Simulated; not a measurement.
# BeCdTeSe: what a guessed cell relaxes into, part 2 of 2

Where does this trial cell of BeCdTeSe go when cell and atoms are let free?

DFT PBE, scalar-relativistic, plane waves, PAW. The steps go on from the part before.

## Step 4: Full relaxation

The end of the coarse run is made exact in the group found at a tolerance of 0.06 Å and reduced to its primitive cell.

Contents of input.yaml:

```yaml
crystal:
  lattice:
    - [4.0185000338, 0.0, 0.0]
    - [0.0, 4.0185000338, 0.0]
    - [0.0, 0.0, 5.9308159087]
  atoms:
    - { symbol: Be, position: [0.5, 0.5, 0.5] }
    - { symbol: Cd, position: [0.0, 0.0, 0.5] }
    - { symbol: Te, position: [0.0, 0.0, 0.0] }
    - { symbol: Se, position: [0.5, 0.5, 0.0] }
basis:
  ecutwfc: 420
kpoints:
  mp_grid: { grid: [12, 12, 8] }
hamiltonian:
  xc: pbe
scf:
  occupations: { method: gaussian, width: 0.1 }
output:
  forces: true
  stress: true
  eigenvalues: true
  write_density: true
  write_potential: true
  elf: true
  volumetric_format: npy
relax:
  adjacent_minimum: "off"
  f_tol: 0.01
  max_steps: 80
  cell: { stress_tol: 0.05 }
```

Command:

```bash
> dft run input.yaml --threads 1 --pin off --max-ram 2560MiB --backend cpu --events-out ev --progress --plain --runs-dir out
```

The log of the run, cut to the lines that bear on the results:

```text
Warning: RAYON_NUM_THREADS=1 ignored (pool sized by the plan → 1); use --threads N
[...]
Pseudopotentials: kind: paw
Pseudopotential: Be, paw, valence charge 2, recommended cutoff 420 eV (normal), Be.paw
Pseudopotential: Cd, paw, valence charge 20, recommended cutoff 420 eV (normal), Cd.paw
Pseudopotential: Te, paw, valence charge 16, recommended cutoff 420 eV (normal), Te.paw
Pseudopotential: Se, paw, valence charge 16, recommended cutoff 420 eV (normal), Se.paw
Functional definition: PBE
[...]
Crystal: 4 atoms, lattice volume = 95.773 Å³
Basis set: ecut = 420 eV, 1843 PW (Γ), exchange–correlation on 54×54×80 points (8 copies of the dense FFT grid, shifted against one another)
Bands: 33, of which v1, the nominal top of the filled ones, is band 27 counted from 1 (26 counted from 0)
Symmetry: 16 space group operations
[...]
        0.000000      -0.004882       0.000000
       -0.000000       0.000000      -0.021242
  P = ⅓ Tr σ = -0.0103 GPa (-0.103 kbar)
--- Band table (eV; the first three rows and the last of 140) ---
[...]
--- Relaxed structure (3 steps of the walk, 3 accepted, 1 SCFs on fresh bases) ---
  F+E_penalty+E_count = -20794.47127299 eV   max|allowed force component| = 3.846e-30 eV/Å   (the final SCF, on the basis selected at the relaxed cell)
  cell:  # Å, volume = 94.5960 Å³
    - [4.004310103409966, 4.2289284613456895e-34, 1.268678538403707e-33]
    - [8.457856922691379e-35, 4.004310103409966, 1.6915713845382758e-34]
    - [1.99724243249726e-33, 2.496553040621575e-34, 5.899527271212803]
  atoms:
    - { symbol: Be, position: [0.49999999999999994, 0.49999999999999994, 0.49999999999999994] }
    - { symbol: Cd, position: [3.7571355767003345e-35, 3.951895843514959e-34, 0.49999999999999994] }
    - { symbol: Te, position: [8.283015492825175e-35, 3.952363876598321e-34, 5.109624852753367e-35] }
    - { symbol: Se, position: [0.49999999999999994, 0.49999999999999994, -5.136580204963393e-35] }
```

It took 3.9 min on 1 thread of Intel Xeon at 2.50GHz (Skylake/Cascade Lake), shared host; peak memory 0.67 GiB.

The steps of the relaxation:

```
step  energy from step 1 (eV/cell)  largest force component (eV/Å)  pressure (GPa)  volume (Å³)
   1                        0.0000                          0.0000           -0.58        95.77
   2                       -0.0012                          0.0000            0.49        93.68
   3                       -0.0024                          0.0000           -0.01        94.60
   4                       -0.0022                          0.0000           -0.01        94.60
```

Step 1 is the start. Step 4 repeats the geometry before it on a plane-wave basis chosen anew for that cell, so its energy need not be comparable with the rows above.

|  | before | after | change |
| --- | --- | --- | --- |
| a (Å) | 4.019 | 4.004 | -0.4 % |
| b (Å) | 4.019 | 4.004 | -0.4 % |
| c (Å) | 5.931 | 5.900 | -0.5 % |
| volume (Å³/atom) | 23.94 | 23.65 | -1.2 % |
| shortest distance (Å) | 2.842 | 2.831 | -0.4 % |
| space group (0.01 Å) | P4/mmm | P4/mmm | same |

Forces and stress were held to the start's 16 operations: a distortion of lower symmetry was not tested.

Density in a lattice plane of the grid's cell (edges 4.00 and 5.90 Å, at 0.000 of the third edge), which holds Cd and Te.

Values in e/Å³, 12 rows by 8 columns:
```
 6.88  2.40  0.41  0.12  0.07  0.12  0.41  2.40
 0.66  0.47  0.19  0.07  0.04  0.07  0.19  0.47
 0.28  0.21  0.10  0.04  0.03  0.04  0.10  0.21
 0.66  0.37  0.13  0.06  0.04  0.06  0.13  0.37
10.01  3.63  0.36  0.09  0.07  0.09  0.36  3.63
26.56  9.58  0.63  0.12  0.08  0.12  0.63  9.58
10.01  3.63  0.36  0.09  0.07  0.09  0.36  3.63
 0.66  0.37  0.13  0.06  0.04  0.06  0.13  0.37
 0.28  0.21  0.10  0.04  0.03  0.04  0.10  0.21
 0.66  0.47  0.19  0.07  0.04  0.07  0.19  0.47
 6.88  2.40  0.41  0.12  0.07  0.12  0.41  2.40
17.53  6.58  0.56  0.15  0.09  0.15  0.56  6.58
```
Columns run along the first of these edges and rows up along the second, over one cell in 8 and 12 even steps from the bottom left corner. Atoms in the plane (fractional): Cd at (0.00, 0.50), Te at (0.00, 0.00).

ELF in the same plane.

Values, 12 rows by 8 columns:
```
0.14 0.36 0.51 0.23 0.06 0.23 0.51 0.36
0.59 0.60 0.52 0.12 0.03 0.12 0.52 0.60
0.43 0.39 0.23 0.06 0.03 0.06 0.23 0.39
0.24 0.19 0.17 0.14 0.11 0.14 0.17 0.19
0.60 0.44 0.21 0.24 0.31 0.24 0.21 0.44
0.92 0.59 0.25 0.26 0.38 0.26 0.25 0.59
0.60 0.44 0.21 0.24 0.31 0.24 0.21 0.44
0.24 0.19 0.17 0.14 0.11 0.14 0.17 0.19
0.43 0.39 0.23 0.06 0.03 0.06 0.23 0.39
0.59 0.60 0.52 0.12 0.03 0.12 0.52 0.60
0.14 0.36 0.51 0.23 0.06 0.23 0.51 0.36
0.45 0.14 0.48 0.28 0.08 0.28 0.48 0.14
```
Columns run along the first of these edges and rows up along the second, over one cell in 8 and 12 even steps from the bottom left corner. Atoms in the plane (fractional): Cd at (0.00, 0.50), Te at (0.00, 0.00).

Both are smooth fields of the valence electrons: close to the nuclei they are not physical.

Outside the cores ELF peaks at 0.85 in the shell around Se, 0.8 Å from Se; 0.77 on the Be–Cd line, 0.9 Å from Be; 0.66 on the Te–Cd line, 1.2 Å from Te.

## Step 5: Results

The summary covers parts 1 to 2. Changes of volume or cell count from the first structure of part 1.

| quantity | value |
| --- | --- |
| symmetry at the end (tolerance 0.05 Å) | space group P4/mmm (No. 123) |
| conventional cell | a = 4.004 Å, b = 4.004 Å, c = 5.900 Å, α = 90.00°, β = 90.00°, γ = 90.00° |
| volume | 23.65 Å³/atom |
| energy over the elements | +0.45 eV/atom |
| gap on the mesh | none (metal) |

In words: The space group P4/mmm (No. 123) is kept, and the volume per atom shrinks by 5.4 % from the first guess. The formation energy is positive, so the separate elements lie lower. No finished test with a distortion of lower symmetry is shown, so the end may be a saddle point. Spin-orbit coupling is left out for Te.
